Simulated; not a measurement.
**Ge started on a Sn site and Ge started on a Sn site in perovskite SrSnO3, 40 atoms, charge 0**

Aim: let the atoms about the defect relax, then read the frontier levels by PBEsol, HSE06 and r²SCAN.

Program: an electronic-structure code, PAW, plane waves. These are calculated values, not measurements.

### 1 Starting point

40 atoms (8 Sr, 2 Ge, 6 Sn, 24 O); a = 8.117 Å, b = 8.117 Å, c = 8.117 Å, α = 90.00°, β = 90.00°, γ = 90.00°. All atoms were shaken off their sites by about 0.02 Å along each axis. Defect site 1: (0.250, 0.250, 0.250). Defect site 2: (0.750, 0.750, 0.750).

The runs, in order: (2) PBEsol relaxation at the single k point (¼, ¼, ¼), on 7 threads of Arm Neoverse-V2; (3) HSE06 single point at the single k point (¼, ¼, ¼), on 7 threads of Arm Neoverse-V2; (4) r²SCAN single point at the single k point (¼, ¼, ¼), on 7 threads of Arm Neoverse-V2.

### 2 PBEsol relaxation in the fixed cell

File in.yaml:

```yaml
crystal:
  lattice:
    - [8.116700, 0.000000, 0.000000]
    - [0.000000, 8.116700, 0.000000]
    - [0.000000, 0.000000, 8.116700]
  atoms:
    - { symbol: Sr, position: [0.997325, 0.999063, 0.000609] }
    - { symbol: Sr, position: [0.003210, 0.997164, 0.498967] }
    - { symbol: Sr, position: [0.999075, 0.500907, 0.998507] }
    - { symbol: Sr, position: [0.003165, 0.501983, 0.504812] }
    - { symbol: Sr, position: [0.499803, 0.001359, 0.005664] }
    - { symbol: Sr, position: [0.500503, 0.998790, 0.498775] }
    - { symbol: Sr, position: [0.497907, 0.498733, 0.001577] }
    - { symbol: Sr, position: [0.502776, 0.498580, 0.500718] }
    - { symbol: Ge, position: [0.250588, 0.252220, 0.249702] }
    - { symbol: Ge, position: [0.748950, 0.750744, 0.746128] }
    - { symbol: Sn, position: [0.251658, 0.253057, 0.753600] }
    - { symbol: Sn, position: [0.249598, 0.749268, 0.250642] }
    - { symbol: Sn, position: [0.249285, 0.748191, 0.751781] }
    - { symbol: Sn, position: [0.751692, 0.248947, 0.253073] }
    - { symbol: Sn, position: [0.753677, 0.246167, 0.751619] }
    - { symbol: Sn, position: [0.750507, 0.751933, 0.248064] }
    - { symbol: O, position: [0.246759, 0.245010, 0.998532] }
    - { symbol: O, position: [0.246234, 0.249872, 0.501356] }
    - { symbol: O, position: [0.248726, 0.751048, 0.002646] }
    - { symbol: O, position: [0.252476, 0.753501, 0.497877] }
    - { symbol: O, position: [0.749968, 0.251772, 0.998124] }
    - { symbol: O, position: [0.749148, 0.250387, 0.501303] }
    - { symbol: O, position: [0.753954, 0.748759, 0.000763] }
    - { symbol: O, position: [0.750475, 0.746848, 0.498771] }
    - { symbol: O, position: [0.997666, 0.243174, 0.253063] }
    - { symbol: O, position: [0.000478, 0.248508, 0.750449] }
    - { symbol: O, position: [0.000388, 0.751317, 0.249607] }
    - { symbol: O, position: [0.002402, 0.750870, 0.754803] }
    - { symbol: O, position: [0.503080, 0.251002, 0.253708] }
    - { symbol: O, position: [0.498073, 0.250867, 0.744356] }
    - { symbol: O, position: [0.495603, 0.751428, 0.249161] }
    - { symbol: O, position: [0.498188, 0.750560, 0.752305] }
    - { symbol: O, position: [0.253112, 0.997371, 0.250226] }
    - { symbol: O, position: [0.247939, 0.001868, 0.748892] }
    - { symbol: O, position: [0.247062, 0.502605, 0.248176] }
    - { symbol: O, position: [0.254273, 0.500373, 0.748214] }
    - { symbol: O, position: [0.751751, 0.997783, 0.250656] }
    - { symbol: O, position: [0.747748, 0.003431, 0.747840] }
    - { symbol: O, position: [0.753141, 0.499320, 0.247614] }
    - { symbol: O, position: [0.751657, 0.504643, 0.750686] }
  symmetry: { detect: false }
kpoints:
  mp_grid: { grid: [1, 1, 1], shift: [0.25, 0.25, 0.25] }
hamiltonian:
  xc: pbesol
scf:
  occupations: { method: fermi_dirac, width: 0.01 }
relax:
  f_tol: 0.03
  max_steps: 80
  escape_saddle: false
  adjacent_minimum: "off"
output:
  forces: true
  eigenvalues: true
  populations: true
```

The run is started by

```
$ dft run in.yaml --threads 7 --pin off --max-ram 13300MiB --runs-dir r --events-out ev --progress --plain
```

Only the run's report was kept, not its log:

| item | value |
| --- | --- |
| plane waves | 10395 |
| k points | 1 |
| bands | 208 |
| electrons | 336 |
| SCF iterations of the last step | 6 |
| free energy (eV) | -85633.6279 |
| E at zero smearing (eV) | -85633.6279 |
| Fermi energy (eV) | 9.841 |
| largest force (eV/Å) | 0.013 on atom 4 |

It took 43 s on 7 threads of Arm Neoverse-V2, shared host; peak memory 1.2 GiB.

The walk:

| accepted step | energy change (eV) | largest force component (eV/Å) | SCF cycles |
| --- | --- | --- | --- |
| 1 | 0.000 | 3.034 | 6 |
| 2 | -0.962 | 1.167 | 7 |
| 3 | -1.626 | 0.361 | 7 |
| 4 | -2.003 | 0.287 | 7 |
| 5 | -2.357 | 0.291 | 8 |
| 6 | -2.620 | 0.087 | 7 |
| 7 | -2.632 | 0.039 | 8 |
| 8 | -2.638 | 0.038 | 8 |
| 9 | -2.638 | 0.011 | 6 |

Largest shifts, less the median shift:

| atom | shift (Å) | dx | dy | dz |
| --- | --- | --- | --- | --- |
| O28 | 0.418 | -0.116 | -0.324 | -0.237 |
| O21 | 0.399 | -0.280 | -0.285 | 0.009 |
| O38 | 0.395 | 0.286 | -0.120 | -0.244 |
| O20 | 0.391 | 0.262 | -0.290 | 0.020 |
| O40 | 0.388 | -0.282 | 0.044 | 0.263 |
| O22 | 0.385 | 0.286 | 0.257 | 0.002 |
| O26 | 0.381 | 0.001 | 0.209 | 0.318 |
| O33 | 0.381 | 0.245 | 0.116 | 0.267 |

Distances from the placed atom Ge9:

| atom | before (Å) | after (Å) | own shift (Å) |
| --- | --- | --- | --- |
| O33 | 2.069 | 1.966 | 0.383 |
| O35 | 2.033 | 1.966 | 0.369 |
| O17 | 2.040 | 1.984 | 0.379 |
| O18 | 2.043 | 1.985 | 0.358 |
| O29 | 2.050 | 1.995 | 0.363 |
| O25 | 2.054 | 1.995 | 0.354 |
| Sr7 | 3.477 | 3.355 | 0.166 |
| Sr2 | 3.523 | 3.355 | 0.194 |

Spacing of the frontier levels at the single k point (¼, ¼, ¼): 2.29 eV (8.695 to 10.987 eV).

### 3 Single point with HSE06

File in.yaml:

```yaml
crystal:
  lattice:
    - [8.116700, 0.000000, 0.000000]
    - [0.000000, 8.116700, 0.000000]
    - [0.000000, 0.000000, 8.116700]
  atoms:
    - { symbol: Sr, position: [0.999274, 0.009365, 0.984986] }
    - { symbol: Sr, position: [0.003764, 0.018210, 0.487714] }
    - { symbol: Sr, position: [0.995996, 0.517547, 0.988063] }
    - { symbol: Sr, position: [0.000511, 0.509671, 0.484564] }
    - { symbol: Sr, position: [0.499958, 0.990311, 0.016064] }
    - { symbol: Sr, position: [0.504457, 0.982440, 0.512630] }
    - { symbol: Sr, position: [0.496764, 0.481768, 0.012950] }
    - { symbol: Sr, position: [0.501272, 0.490583, 0.515695] }
    - { symbol: Ge, position: [0.250272, 0.249991, 0.250328] }
    - { symbol: Ge, position: [0.750245, 0.749988, 0.750326] }
    - { symbol: Sn, position: [0.250259, 0.249964, 0.750340] }
    - { symbol: Sn, position: [0.250236, 0.749993, 0.250322] }
    - { symbol: Sn, position: [0.250248, 0.749970, 0.750320] }
    - { symbol: Sn, position: [0.750262, 0.249982, 0.250335] }
    - { symbol: Sn, position: [0.750260, 0.249997, 0.750335] }
    - { symbol: Sn, position: [0.750246, 0.749975, 0.250339] }
    - { symbol: O, position: [0.284257, 0.219629, 0.010118] }
    - { symbol: O, position: [0.216247, 0.280350, 0.490560] }
    - { symbol: O, position: [0.215405, 0.781566, 0.000404] }
    - { symbol: O, position: [0.285092, 0.718385, 0.500233] }
    - { symbol: O, position: [0.715786, 0.217277, 0.999200] }
    - { symbol: O, position: [0.784723, 0.282697, 0.501468] }
    - { symbol: O, position: [0.783219, 0.781594, 0.992164] }
    - { symbol: O, position: [0.717275, 0.718399, 0.508527] }
    - { symbol: O, position: [0.008784, 0.211553, 0.225247] }
    - { symbol: O, position: [0.000921, 0.274901, 0.789540] }
    - { symbol: O, position: [0.001574, 0.775444, 0.289246] }
    - { symbol: O, position: [0.988463, 0.711515, 0.725588] }
    - { symbol: O, position: [0.491738, 0.288425, 0.275430] }
    - { symbol: O, position: [0.499602, 0.225070, 0.711141] }
    - { symbol: O, position: [0.498899, 0.724530, 0.211414] }
    - { symbol: O, position: [0.512028, 0.788462, 0.775090] }
    - { symbol: O, position: [0.283535, 0.012272, 0.283099] }
    - { symbol: O, position: [0.217396, 0.998930, 0.718348] }
    - { symbol: O, position: [0.216959, 0.487712, 0.217583] }
    - { symbol: O, position: [0.283102, 0.501001, 0.782311] }
    - { symbol: O, position: [0.716883, 0.000067, 0.281503] }
    - { symbol: O, position: [0.783341, 0.989298, 0.717700] }
    - { symbol: O, position: [0.783605, 0.499889, 0.219154] }
    - { symbol: O, position: [0.717162, 0.510700, 0.782987] }
  symmetry: { detect: false }
kpoints:
  mp_grid: { grid: [1, 1, 1], shift: [0.25, 0.25, 0.25] }
hamiltonian:
  xc: hse06
scf:
  occupations: { method: fermi_dirac, width: 0.01 }
output:
  forces: true
  eigenvalues: true
  populations: true
  eigenstates: { kpoints: [[0.25, 0.25, 0.25]], e_range: [-6.0, 6.0], localisation: true }
```

The run is started by

```
$ dft run in.yaml --threads 7 --pin off --max-ram 13300MiB --runs-dir r --events-out ev --progress --plain
```

Only the run's report was kept, not its log:

| item | value |
| --- | --- |
| plane waves | 10395 |
| k points | 1 |
| bands | 208 |
| electrons | 336 |
| SCF iterations | 15 |
| outer exchange loops | 2 |
| free energy (eV) | -86777.7002 |
| E at zero smearing (eV) | -86777.7002 |
| Fermi energy (eV) | 9.610 |
| largest force (eV/Å) | 0.141 on atom 21 |

It took 88 s on 7 threads of Arm Neoverse-V2, shared host; peak memory 2.5 GiB.

At the single k point (¼, ¼, ¼) the filled levels end at 7.670 eV and the empty ones begin at 11.551 eV, a spacing of 3.88 eV.

Frontier states and how far they spread:

| level (eV) | spin | filling | atoms sharing it | main element | its share | largest atom |
| --- | --- | --- | --- | --- | --- | --- |
| -0.32 | both | 2.00 | 19.1 | O | 0.95 | – |
| -0.26 | both | 2.00 | 18.8 | O | 0.94 | – |
| -0.14 | both | 2.00 | 17.4 | O | 0.95 | – |
| -0.12 | both | 2.00 | 16.9 | O | 0.96 | – |
| -0.08 | both | 2.00 | 17.4 | O | 0.96 | O38 (0.11) |
| -0.05 | both | 2.00 | 16.4 | O | 0.96 | O35 (0.11) |
| 0.00 | both | 2.00 | 17.0 | O | 0.96 | – |
| 3.88 | both | 0.00 | 27.5 | O | 0.55 | – |

The largest force by HSE06 is 0.14 eV/Å, on O21: the geometry is not this level's minimum.

### 4 Single point with r²SCAN

in.yaml: that of step 3 with these lines changed.

```diff
@@ -50,3 +50,3 @@
 hamiltonian:
-  xc: hse06
+  xc: r2scan
 scf:
```

The run is started by

```
$ dft run in.yaml --threads 7 --pin off --max-ram 13300MiB --runs-dir r --events-out ev --progress --plain
```

From the report of the run (the log itself wasn't saved):

| item | value |
| --- | --- |
| plane waves | 13613 |
| k points | 1 |
| bands | 208 |
| electrons | 336 |
| SCF iterations | 9 |
| free energy (eV) | -86959.6296 |
| E at zero smearing (eV) | -86959.6296 |
| Fermi energy (eV) | 9.933 |
| largest force (eV/Å) | 0.139 on atom 21 |

Run time: 17 s. Hardware: 7 threads of Arm Neoverse-V2, shared host; peak memory 2 GiB.

Spacing of the frontier levels at the single k point (¼, ¼, ¼): 2.90 eV (8.481 to 11.385 eV).

The states next to the gap (eigenstates.tsv), from the top filled level:

| level (eV) | spin | filling | atoms sharing it | main element | its share | largest atom |
| --- | --- | --- | --- | --- | --- | --- |
| -0.33 | both | 2.00 | 18.6 | O | 0.95 | – |
| -0.25 | both | 2.00 | 18.4 | O | 0.94 | – |
| -0.13 | both | 2.00 | 16.5 | O | 0.95 | O23 (0.10) |
| -0.10 | both | 2.00 | 15.6 | O | 0.96 | O18 (0.11) |
| -0.07 | both | 2.00 | 15.9 | O | 0.96 | O38 (0.12) |
| -0.03 | both | 2.00 | 15.4 | O | 0.96 | O35 (0.11) |
| 0.00 | both | 2.00 | 16.0 | O | 0.96 | O38 (0.11) |
| 2.90 | both | 0.00 | 28.2 | O | 0.56 | – |

The largest force by r²SCAN is 0.14 eV/Å, on O21: the geometry is not this level's minimum.

### 5 Summary of results

| level | time | top filled to lowest empty (eV) |
| --- | --- | --- |
| PBEsol, relaxation | 43 s (7 CPU threads) | 2.29 |
| HSE06 | 88 s (7 CPU threads) | 3.88 |
| r²SCAN | 17 s (7 CPU threads) | 2.90 |

```
     quantity                             value
   relaxation  9 recorded steps, 2.64 eV gained
largest shift                      0.42 Å (O28)
```

**In words.** The relaxation lowers the energy by 2.64 eV; the largest shift is 0.42 Å (O28). At the same k points, PBEsol gives a spacing 1.59 eV smaller and r²SCAN gives a spacing 0.98 eV smaller than the 3.88 eV of HSE06. In a defect cell this spacing can involve defect levels, so it need not be the gap. The HSE06 single point took about 5 times as long as the r²SCAN one on the same kind of device.
